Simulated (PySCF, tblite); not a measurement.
# C₄H₁₂BNSi: geometry, infrared bands and NMR shifts

Aim: predict the infrared bands and NMR shifts of C₄H₁₂BNSi (`CB[SiH2]NC1CC1`).

Computed with tblite 0.8.0 and PySCF 2.14.0, with density-fitted response routines of our own, on a single molecule in the gas phase. Atoms count from 0, in the outputs and in this text.

**1. The starting structure**

19 atoms, charge 0, multiplicity 1; geometry from: force field or distance geometry start.

Bonds of the start (Å): C0–B1 1.61, B1–Si2 1.92, Si2–N3 1.80, N3–C4 1.43, C4–C5 1.54, C5–C6 1.52, C6–C4 1.48, C0–H7 1.12, C0–H8 1.11, C0–H9 1.10, B1–H10 1.18, Si2–H11 1.48, Si2–H12 1.48, N3–H13 1.03, C4–H14 1.11, C5–H15 1.10, C5–H16 1.11, C6–H17 1.13, C6–H18 1.09.

**2. Relaxing the molecule with GFN2-xTB**

The job: settings as JSON, then the geometry in Å.

```
{"job": {"kind": "relax", "xc": "GFN2-xTB", "basis": "xTB"}, "charge": 0, "multiplicity": 1}
C      3.666600     0.179500     0.150900
B      2.305800    -0.462600    -0.435300
Si     0.656500     0.240700     0.244300
N     -0.620400    -1.005700     0.469100
C     -1.799600    -0.302300     0.859700
C     -2.242900     0.697500    -0.228400
C     -3.129500    -0.448600     0.233600
H      3.434800     0.686200     1.122100
H      4.018700     0.953900    -0.555200
H      4.430700    -0.599100     0.305600
H      2.367600    -1.569800    -0.853000
H      0.937600     0.856200     1.557200
H      0.089500     1.295900    -0.620500
H     -0.690700    -1.522300    -0.418200
H     -1.794400     0.062600     1.902700
H     -2.407000     1.714800     0.147800
H     -1.835300     0.541700    -1.253700
H     -3.987600    -0.090200     0.873400
H     -3.410100    -1.219200    -0.479300
```

The run is started by

```console
$ OMP_NUM_THREADS=1 python probes_run.py task.json out
```

This one command runs all jobs of the session in turn.

**Question.** This job is followed by: GFN2-xTB harmonic vibrations, gas phase; GIAO PBE0/pcSseg-1 NMR shielding, non-relativistic, gas phase. Predict these results of the whole session: strongest single infrared mode (GFN2-xTB); zero-point energy (GFN2-xTB); 13C shifts against TMS (PBE0/pcSseg-1, means over atoms taken as alike); 1H shifts against TMS (PBE0/pcSseg-1, means over atoms taken as alike); 11B shifts against BF3·OEt2 (PBE0/pcSseg-1); 29Si shifts against TMS (PBE0/pcSseg-1); 15N shifts against NH3 (PBE0/pcSseg-1).

**Answer**, as computed:

```
                                                               quantity                                           value
                              strongest single infrared mode (GFN2-xTB)                           2039 cm⁻¹, 441 km/mol
                                           zero-point energy (GFN2-xTB)                                   94.8 kcal/mol
13C shifts against TMS (PBE0/pcSseg-1, means over atoms taken as alike)                             32.3, 22.6, 9.3 ppm
 1H shifts against TMS (PBE0/pcSseg-1, means over atoms taken as alike)  10.19, 5.22, 2.07, 1.62, 0.61, 0.03, -0.88 ppm
                            11B shifts against BF3·OEt2 (PBE0/pcSseg-1)                                       115.3 ppm
                                29Si shifts against TMS (PBE0/pcSseg-1)                                       -54.3 ppm
                                 15N shifts against NH3 (PBE0/pcSseg-1)                                        31.6 ppm
```

What this shows: The optimisation took 105 steps and gained 1.064 eV; among the close pairs (by a distance rule), Si2–N3 changed most, from 1.798 to 1.728 Å. No mode is imaginary among the 51: a minimum at this level. The strongest single mode, at 2039 cm⁻¹, moves mainly H12. Unscaled tight-binding wavenumbers are off by several per cent, some by more. Its intensities can rank the bands wrongly. At PBE0/pcSseg-1: Shielding is most anisotropic at B1 (span 259 ppm, paramagnetic term -214 ppm).

Wall time with 19 atoms in the input: PBE0/pcSseg-1 NMR shielding in PySCF, 54 s, on one thread of Intel Xeon at 2.7 GHz. Time covers all that its run computed. The hosts were shared, so times are rough.
